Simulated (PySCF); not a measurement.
# C₂H₆SeSi₂: core binding energies at several levels of theory

How much do the core binding energies of C₂H₆SeSi₂ (`C#C[SiH2][Se][SiH3]`) depend on the level of theory, and what does each level cost?

Programs: PySCF 2.14.0, with density-fitted response routines of our own. Each step states its level of theory. These are calculated values for one molecule in the gas phase, unless marked as measured. Atoms are numbered from 0 throughout.

### 1 Starting geometry

11 atoms, charge 0, multiplicity 1; geometry from: GFN2-xTB. The atoms were then displaced at random by about 0.01 Å, so the start is not that level's minimum.

Bonds of the start (Å): C0–C1 1.23, C1–Si2 1.85, Si2–Se3 2.26, Se3–Si4 2.30, C0–H5 1.02, Si2–H6 1.46, Si2–H7 1.49, Si4–H8 1.44, Si4–H9 1.46, Si4–H10 1.48.

### 2 Relaxing the molecule at PBE0-D3(BJ)/def2-SVP

Job settings and geometry (Å):

```
{"job": {"xc": "PBE0", "basis": "def2-SVP", "d3": "d3bj", "grid": 1, "shake": 0.01, "kind": "geom"}, "charge": 0, "multiplicity": 1}
C      1.916070    -1.942360     0.384630
C      1.660110    -0.744510     0.283400
Si     1.238140     1.045590     0.046020
Se    -0.527900     1.226130    -1.355060
Si    -2.171370     0.130980    -0.172850
H      2.103870    -2.939100     0.470020
H      0.904990     1.625720     1.347870
H      2.347400     1.745270    -0.651950
H     -3.343620     0.201200    -0.999830
H     -1.712160    -1.226090     0.098950
H     -2.377420     0.851350     1.102980
```

Launch:

```
OMP_NUM_THREADS=1 python probes_run.py task.json out
```

The driver reads the jobs from task.json and runs them one after another.

Output:

```text
step   0  E = -3059.17862534  max force = 0.075823
step   1  E = -3059.18503959  max force = 0.009111
step   2  E = -3059.18526388  max force = 0.001091
step   3  E = -3059.18532814  max force = 0.001603
step   4  E = -3059.18541741  max force = 0.002966
step   5  E = -3059.18545446  max force = 0.003084
step   6  E = -3059.18553843  max force = 0.001619
step   7  E = -3059.18564018  max force = 0.001761
step   8  E = -3059.18566478  max force = 0.001331
step   9  E = -3059.18568269  max force = 0.000517
step  10  E = -3059.18569310  max force = 0.000515
step  11  E = -3059.18569444  max force = 0.000315
optimisation converged
```

Wall time 87 s (1 thread of Arm Neoverse V1, shared host); peak memory 0.53 GiB.

Relaxation path:

```tsv
step	energy from step 0 (eV)	largest force component (eV/Å)
0	0.0000	3.8990
1	-0.1745	0.4685
2	-0.1806	0.0561
3	-0.1824	0.0824
4	-0.1848	0.1525
5	-0.1858	0.1586
6	-0.1881	0.0833
7	-0.1909	0.0906
8	-0.1916	0.0684
9	-0.1920	0.0266
10	-0.1923	0.0265
11	-0.1924	0.0162
```

Close pairs (by a distance rule), those that changed most:

```tsv
bond	before (Å)	after (Å)	change (Å)
C0–H5	1.018	1.075	+0.058
Si4–H8	1.436	1.491	+0.055
Si4–H9	1.458	1.491	+0.033
Si2–H6	1.464	1.491	+0.027
C1–Si2	1.854	1.831	-0.024
Si2–Se3	2.262	2.283	+0.021
Si4–H10	1.480	1.493	+0.014
Se3–Si4	2.302	2.289	-0.013
```

The next job starts from the end point, and lists it.

```tsv
at the end point	value
point group (found at 0.08 Å tolerance)	C1
rotational constants (GHz, main isotopes)	2.585, 1.387, 1.004
dipole moment (D)	1.54
```

### 3 Core-electron binding energies: SCAN, X2C

Job settings and geometry (Å):

```
{"job": {"kind": "xps"}, "charge": 0, "multiplicity": 1}
C      1.694174    -1.798642     0.472996
C      1.519119    -0.613419     0.257697
Si     1.176294     1.154068    -0.074022
Se    -0.663054     1.362313    -1.409935
Si    -1.978674    -0.015856    -0.141079
H      1.855037    -2.845516     0.659610
H      0.962686     1.843088     1.230571
H      2.310991     1.776055    -0.809901
H     -3.385526     0.301878    -0.520093
H     -1.692931    -1.451990    -0.421134
H     -1.759828     0.262472     1.309576
```

Method: delta-SCF UKS SCAN, pcX-2 on the ionised atom, pcseg-1 elsewhere, spin-free X2C.

Output:

```text
ground state, core basis on atom 0 (C), 152 functions
  cycle   1  E = -3083.23436466  |g| = 4.54e-01
  cycle   2  E = -3083.19299615  |g| = 5.69e-01
  cycle   3  E = -3083.28591746  |g| = 1.64e-01
  cycle   4  E = -3083.29180197  |g| = 7.40e-02
  cycle   5  E = -3083.29326665  |g| = 1.41e-02
  cycle   6  E = -3083.29333750  |g| = 4.30e-03
  cycle   7  E = -3083.29334443  |g| = 1.11e-03
  cycle   8  E = -3083.29334448  |g| = 3.29e-04
  E(ground) = -3083.36724396 Eh
hole in C 1s of atom 0
  cycle   1  E = -3072.02710445  |g| = 1.50e+00
  cycle   2  E = -3067.83010917  |g| = 2.56e+00
  cycle   3  E = -3071.94100219  |g| = 9.57e-01
  cycle   4  E = -3072.36237156  |g| = 7.11e-01
  cycle   5  E = -3072.54702959  |g| = 3.58e-01
  cycle   6  E = -3072.60940841  |g| = 7.73e-02
  cycle   7  E = -3072.61306469  |g| = 3.00e-02
  cycle   8  E = -3072.61391958  |g| = 1.39e-02
  cycle   9  E = -3072.61419423  |g| = 7.92e-03
  cycle  10  E = -3072.61436218  |g| = 4.79e-03
  cycle  11  E = -3072.61442421  |g| = 2.71e-03
  cycle  12  E = -3072.61443060  |g| = 1.30e-03
  cycle  13  E = -3072.61443159  |g| = 3.90e-04
  E(ion) = -3072.68712314 Eh   <S^2> = 0.8545   hole on atom = 1.000   binding energy = 290.621 eV
ground state, core basis on atom 1 (C), 152 functions
  cycle   1  E = -3083.29355603  |g| = 6.57e-02
  cycle   2  E = -3083.29128469  |g| = 9.84e-02
  cycle   3  E = -3083.29317620  |g| = 5.00e-02
  cycle   4  E = -3083.29385127  |g| = 6.53e-03
  cycle   5  E = -3083.29386870  |g| = 1.05e-03
  cycle   6  E = -3083.29386899  |g| = 2.38e-04
  E(ground) = -3083.36794483 Eh
hole in C 1s of atom 1
  cycle   1  E = -3072.04243057  |g| = 1.51e+00
  cycle   2  E = -3067.50368633  |g| = 2.67e+00
  cycle   3  E = -3071.92893440  |g| = 9.23e-01
  cycle   4  E = -3072.38120524  |g| = 7.09e-01
  cycle   5  E = -3072.57099030  |g| = 3.16e-01
  cycle   6  E = -3072.61510877  |g| = 9.46e-02
  cycle   7  E = -3072.62120570  |g| = 2.53e-02
  cycle   8  E = -3072.62205797  |g| = 1.33e-02
  cycle   9  E = -3072.62240968  |g| = 8.50e-03
  cycle  10  E = -3072.62264771  |g| = 5.53e-03
  cycle  11  E = -3072.62272057  |g| = 3.03e-03
  cycle  12  E = -3072.62273380  |g| = 1.46e-03
  cycle  13  E = -3072.62273445  |g| = 5.08e-04
  cycle  14  E = -3072.62273459  |g| = 1.33e-04
  E(ion) = -3072.69523360 Eh   <S^2> = 0.8721   hole on atom = 1.000   binding energy = 290.419 eV
ground state, core basis on atom 2 (Si), 163 functions
  cycle   1  E = -3083.38496509  |g| = 2.89e-01
  cycle   2  E = -3083.38327682  |g| = 9.09e-02
  cycle   3  E = -3083.37198893  |g| = 2.19e-01
  cycle   4  E = -3083.38527894  |g| = 1.67e-02
  cycle   5  E = -3083.38532570  |g| = 3.40e-03
  cycle   6  E = -3083.38533018  |g| = 5.35e-04
  cycle   7  E = -3083.38533186  |g| = 2.31e-04
  E(ground) = -3083.41715697 Eh
hole in Si 1s of atom 2
  cycle   1  E = -3014.41983245  |g| = 4.35e+00
  cycle   2  E = -3013.45677877  |g| = 2.55e+00
  cycle   3  E = -3013.58144676  |g| = 1.62e+00
  cycle   4  E = -3015.14026363  |g| = 7.74e-01
  cycle   5  E = -3015.37673165  |g| = 4.36e-01
  cycle   6  E = -3015.48367818  |g| = 9.57e-02
  cycle   7  E = -3015.48920605  |g| = 4.21e-02
  cycle   8  E = -3015.49050395  |g| = 1.11e-02
  cycle   9  E = -3015.49058147  |g| = 2.17e-03
  cycle  10  E = -3015.49058363  |g| = 9.17e-04
  cycle  11  E = -3015.49058434  |g| = 3.93e-04
  E(ion) = -3015.53059044 Eh   <S^2> = 0.7527   hole on atom = 1.000   binding energy = 1847.288 eV
hole in Si 2p of atom 2
  cycle   1  E = -3079.07990593  |g| = 1.24e+00
  cycle   2  E = -3078.19815010  |g| = 1.58e+00
  cycle   3  E = -3079.02007670  |g| = 7.94e-01
  cycle   4  E = -3079.35839086  |g| = 3.29e-01
  cycle   5  E = -3079.40264183  |g| = 1.56e-01
  cycle   6  E = -3079.41768616  |g| = 3.17e-02
  cycle   7  E = -3079.41832808  |g| = 1.20e-02
  cycle   8  E = -3079.41842806  |g| = 3.21e-03
  cycle   9  E = -3079.41843736  |g| = 8.59e-04
  cycle  10  E = -3079.41843924  |g| = 4.60e-04
  E(ion) = -3079.46187296 Eh   <S^2> = 0.7532   hole on atom = 1.003   binding energy = 107.629 eV
  2p3/2 = 107.395 eV   2p1/2 = 108.019 eV
ground state, core basis on atom 4 (Si), 163 functions
  cycle   1  E = -3083.38192597  |g| = 2.88e-01
  cycle   2  E = -3083.38200184  |g| = 3.71e-02
  cycle   3  E = -3083.38192908  |g| = 3.12e-02
  cycle   4  E = -3083.38208769  |g| = 1.52e-02
  cycle   5  E = -3083.38214721  |g| = 5.08e-03
  cycle   6  E = -3083.38215354  |g| = 6.05e-04
  cycle   7  E = -3083.38215261  |g| = 1.03e-04
  E(ground) = -3083.41499065 Eh
hole in Si 1s of atom 4
  cycle   1  E = -3014.42958386  |g| = 4.35e+00
  cycle   2  E = -3013.69787179  |g| = 2.43e+00
  cycle   3  E = -3014.50209163  |g| = 1.09e+00
  cycle   4  E = -3015.37607356  |g| = 4.20e-01
  cycle   5  E = -3015.46208797  |g| = 2.55e-01
  cycle   6  E = -3015.48501881  |g| = 1.65e-01
  cycle   7  E = -3015.49906894  |g| = 4.93e-02
  cycle   8  E = -3015.50063924  |g| = 1.24e-02
  cycle   9  E = -3015.50074463  |g| = 2.26e-03
  cycle  10  E = -3015.50074616  |g| = 1.18e-03
  cycle  11  E = -3015.50074869  |g| = 4.31e-04
  E(ion) = -3015.54126886 Eh   <S^2> = 0.7530   hole on atom = 1.000   binding energy = 1846.938 eV
hole in Si 2p of atom 4
  cycle   1  E = -3079.08902572  |g| = 1.23e+00
  cycle   2  E = -3078.54459486  |g| = 1.35e+00
  cycle   3  E = -3079.28940529  |g| = 4.09e-01
  cycle   4  E = -3079.40895001  |g| = 1.52e-01
  cycle   5  E = -3079.42062385  |g| = 8.48e-02
  cycle   6  E = -3079.42396622  |g| = 4.58e-02
  cycle   7  E = -3079.42506284  |g| = 1.33e-02
  cycle   8  E = -3079.42517306  |g| = 2.91e-03
  cycle   9  E = -3079.42517807  |g| = 6.00e-04
  cycle  10  E = -3079.42517920  |g| = 3.44e-04
  E(ion) = -3079.46905159 Eh   <S^2> = 0.7536   hole on atom = 1.002   binding energy = 107.374 eV
  2p3/2 = 107.125 eV   2p1/2 = 107.750 eV
```

Wall time 35 s (1 thread of Arm Neoverse V1, shared host); peak memory 0.6 GiB.

The holes in one table. −ε is the ground-state orbital energy:

```tsv
hole	stands for	environment	ΔSCF (eV; 2p as the shell's mean)	−ε (eV)	⟨S²⟩
C1s on C0	C0	terminal alkyne carbon	290.62 (doubtful)	274.2	0.855
C1s on C1	C1	alkyne carbon	290.42 (doubtful)	273.8	0.872
Si1s on Si2	Si2	silicon bonded to C, Se, 2 H	1847.29	1794.4	0.753
Si2p on Si2	Si2	silicon bonded to C, Se, 2 H	107.60	97.2	0.753
Si1s on Si4	Si4	silicon bonded to Se, 3 H	1846.94	1794.1	0.753
Si2p on Si4	Si4	silicon bonded to Se, 3 H	107.33	96.9	0.754
```

Doubtful: the ion did not converge, its hole moved, or its ⟨S²⟩ is well above 0.75.

With the spin-orbit splitting: Si2 2p3/2 107.39, 2p1/2 108.02 eV; Si4 2p3/2 107.13, 2p1/2 107.75 eV. The table gives each 2p level as the mean over the whole 2p shell (two parts 2p3/2, one part 2p1/2), which differs a little from the single hole in the log.

### 4 Core-electron binding energies: B3LYP, X2C

Settings changed since step 3:

```diff
@@ -1,2 +1,2 @@
-{"job": {"kind": "xps"}, "charge": 0, "multiplicity": 1}
+{"job": {"kind": "xps", "xc": "B3LYP"}, "charge": 0, "multiplicity": 1}
 C      1.694174    -1.798642     0.472996
```

Method: delta-SCF UKS B3LYP, pcX-2 on the ionised atom, pcseg-1 elsewhere, spin-free X2C.

Output:

```text
ground state, core basis on atom 0 (C), 152 functions
  cycle   1  E = -3083.26249581  |g| = 4.09e-01
  cycle   2  E = -3083.25066670  |g| = 4.42e-01
  cycle   3  E = -3083.31000078  |g| = 5.31e-02
  cycle   4  E = -3083.31008816  |g| = 5.31e-02
  cycle   5  E = -3083.31078946  |g| = 8.73e-03
  cycle   6  E = -3083.31080981  |g| = 2.35e-03
  cycle   7  E = -3083.31081521  |g| = 3.61e-04
  E(ground) = -3083.31338101 Eh
hole in C 1s of atom 0
  cycle   1  E = -3072.04855079  |g| = 1.51e+00
  cycle   2  E = -3068.45415372  |g| = 2.56e+00
  cycle   3  E = -3072.16347739  |g| = 7.93e-01
  cycle   4  E = -3072.44357170  |g| = 6.13e-01
  cycle   5  E = -3072.59354447  |g| = 2.51e-01
  cycle   6  E = -3072.62302054  |g| = 4.53e-02
  cycle   7  E = -3072.62425633  |g| = 1.47e-02
  cycle   8  E = -3072.62445507  |g| = 6.51e-03
  cycle   9  E = -3072.62450461  |g| = 2.89e-03
  cycle  10  E = -3072.62452766  |g| = 1.46e-03
  cycle  11  E = -3072.62453687  |g| = 8.06e-04
  cycle  12  E = -3072.62453814  |g| = 2.11e-04
  E(ion) = -3072.62715172 Eh   <S^2> = 0.7864   hole on atom = 1.000   binding energy = 290.787 eV
ground state, core basis on atom 1 (C), 152 functions
  cycle   1  E = -3083.31094727  |g| = 4.57e-02
  cycle   2  E = -3083.31037914  |g| = 5.17e-02
  cycle   3  E = -3083.31078779  |g| = 3.29e-02
  cycle   4  E = -3083.31106611  |g| = 3.34e-03
  cycle   5  E = -3083.31106940  |g| = 2.23e-04
  E(ground) = -3083.31391656 Eh
hole in C 1s of atom 1
  cycle   1  E = -3072.06555140  |g| = 1.52e+00
  cycle   2  E = -3069.37699620  |g| = 2.38e+00
  cycle   3  E = -3072.30503571  |g| = 6.45e-01
  cycle   4  E = -3072.48762444  |g| = 5.50e-01
  cycle   5  E = -3072.61615846  |g| = 1.92e-01
  cycle   6  E = -3072.63193041  |g| = 5.66e-02
  cycle   7  E = -3072.63388781  |g| = 1.11e-02
  cycle   8  E = -3072.63403295  |g| = 4.79e-03
  cycle   9  E = -3072.63408239  |g| = 2.82e-03
  cycle  10  E = -3072.63412057  |g| = 1.16e-03
  cycle  11  E = -3072.63412300  |g| = 4.00e-04
  E(ion) = -3072.63691429 Eh   <S^2> = 0.7865   hole on atom = 1.000   binding energy = 290.536 eV
ground state, core basis on atom 2 (Si), 163 functions
  cycle   1  E = -3083.37482714  |g| = 1.65e-01
  cycle   2  E = -3083.37489406  |g| = 3.96e-02
  cycle   3  E = -3083.37494300  |g| = 2.46e-02
  cycle   4  E = -3083.37507118  |g| = 5.87e-03
  cycle   5  E = -3083.37507584  |g| = 2.73e-03
  cycle   6  E = -3083.37507994  |g| = 2.07e-04
  E(ground) = -3083.37771567 Eh
hole in Si 1s of atom 2
  cycle   1  E = -3014.44917512  |g| = 4.39e+00
  cycle   2  E = -3014.12128652  |g| = 2.31e+00
  cycle   3  E = -3014.40446971  |g| = 1.31e+00
  cycle   4  E = -3015.29888898  |g| = 6.61e-01
  cycle   5  E = -3015.49543852  |g| = 2.81e-01
  cycle   6  E = -3015.53817445  |g| = 4.71e-02
  cycle   7  E = -3015.53955657  |g| = 1.67e-02
  cycle   8  E = -3015.53974717  |g| = 4.28e-03
  cycle   9  E = -3015.53975712  |g| = 5.95e-04
  cycle  10  E = -3015.53975953  |g| = 2.19e-04
  E(ion) = -3015.54238661 Eh   <S^2> = 0.7519   hole on atom = 1.000   binding energy = 1845.893 eV
hole in Si 2p of atom 2
  cycle   1  E = -3079.07952759  |g| = 1.23e+00
  cycle   2  E = -3078.61232205  |g| = 1.35e+00
  cycle   3  E = -3079.19862278  |g| = 6.13e-01
  cycle   4  E = -3079.39408027  |g| = 2.33e-01
  cycle   5  E = -3079.41679824  |g| = 9.38e-02
  cycle   6  E = -3079.42206683  |g| = 1.34e-02
  cycle   7  E = -3079.42218171  |g| = 3.72e-03
  cycle   8  E = -3079.42219194  |g| = 8.23e-04
  cycle   9  E = -3079.42219198  |g| = 2.67e-04
  E(ion) = -3079.42479472 Eh   <S^2> = 0.7531   hole on atom = 1.002   binding energy = 107.564 eV
  2p3/2 = 107.322 eV   2p1/2 = 107.942 eV
ground state, core basis on atom 4 (Si), 163 functions
  cycle   1  E = -3083.37261507  |g| = 1.65e-01
  cycle   2  E = -3083.37269313  |g| = 3.75e-02
  cycle   3  E = -3083.37270615  |g| = 2.55e-02
  cycle   4  E = -3083.37281638  |g| = 1.28e-02
  cycle   5  E = -3083.37285604  |g| = 2.98e-03
  cycle   6  E = -3083.37285664  |g| = 2.68e-04
  E(ground) = -3083.37610096 Eh
hole in Si 1s of atom 4
  cycle   1  E = -3014.46102443  |g| = 4.39e+00
  cycle   2  E = -3014.47666238  |g| = 2.15e+00
  cycle   3  E = -3015.06593309  |g| = 8.24e-01
  cycle   4  E = -3015.45867010  |g| = 3.56e-01
  cycle   5  E = -3015.54551898  |g| = 8.97e-02
  cycle   6  E = -3015.54752142  |g| = 7.20e-02
  cycle   7  E = -3015.55000004  |g| = 2.29e-02
  cycle   8  E = -3015.55030948  |g| = 3.50e-03
  cycle   9  E = -3015.55031938  |g| = 3.94e-04
  E(ion) = -3015.55355552 Eh   <S^2> = 0.7520   hole on atom = 1.000   binding energy = 1845.545 eV
hole in Si 2p of atom 4
  cycle   1  E = -3079.08977748  |g| = 1.23e+00
  cycle   2  E = -3078.88096110  |g| = 1.15e+00
  cycle   3  E = -3079.35865401  |g| = 3.04e-01
  cycle   4  E = -3079.42306772  |g| = 9.49e-02
  cycle   5  E = -3079.42840423  |g| = 4.00e-02
  cycle   6  E = -3079.42915260  |g| = 1.96e-02
  cycle   7  E = -3079.42935335  |g| = 3.66e-03
  cycle   8  E = -3079.42936169  |g| = 7.23e-04
  cycle   9  E = -3079.42936309  |g| = 2.04e-04
  E(ion) = -3079.43266449 Eh   <S^2> = 0.7535   hole on atom = 1.002   binding energy = 107.306 eV
  2p3/2 = 107.052 eV   2p1/2 = 107.673 eV
```

It took 55 s on 1 thread of Arm Neoverse V1, shared host; peak memory 0.75 GiB.

The holes in one table. −ε is the ground-state orbital energy:

```tsv
hole	stands for	environment	ΔSCF (eV; 2p as the shell's mean)	−ε (eV)	⟨S²⟩
C1s on C0	C0	terminal alkyne carbon	290.79	277.5	0.786
C1s on C1	C1	alkyne carbon	290.54	277.1	0.786
Si1s on Si2	Si2	silicon bonded to C, Se, 2 H	1845.89	1803.9	0.752
Si2p on Si2	Si2	silicon bonded to C, Se, 2 H	107.53	99.8	0.753
Si1s on Si4	Si4	silicon bonded to Se, 3 H	1845.55	1803.5	0.752
Si2p on Si4	Si4	silicon bonded to Se, 3 H	107.26	99.4	0.753
```

With the spin-orbit splitting: Si2 2p3/2 107.32, 2p1/2 107.94 eV; Si4 2p3/2 107.05, 2p1/2 107.67 eV. The table gives each 2p level as the mean over the whole 2p shell (two parts 2p3/2, one part 2p1/2), which differs a little from the single hole in the log.

(Continued in part 2 of 4.)
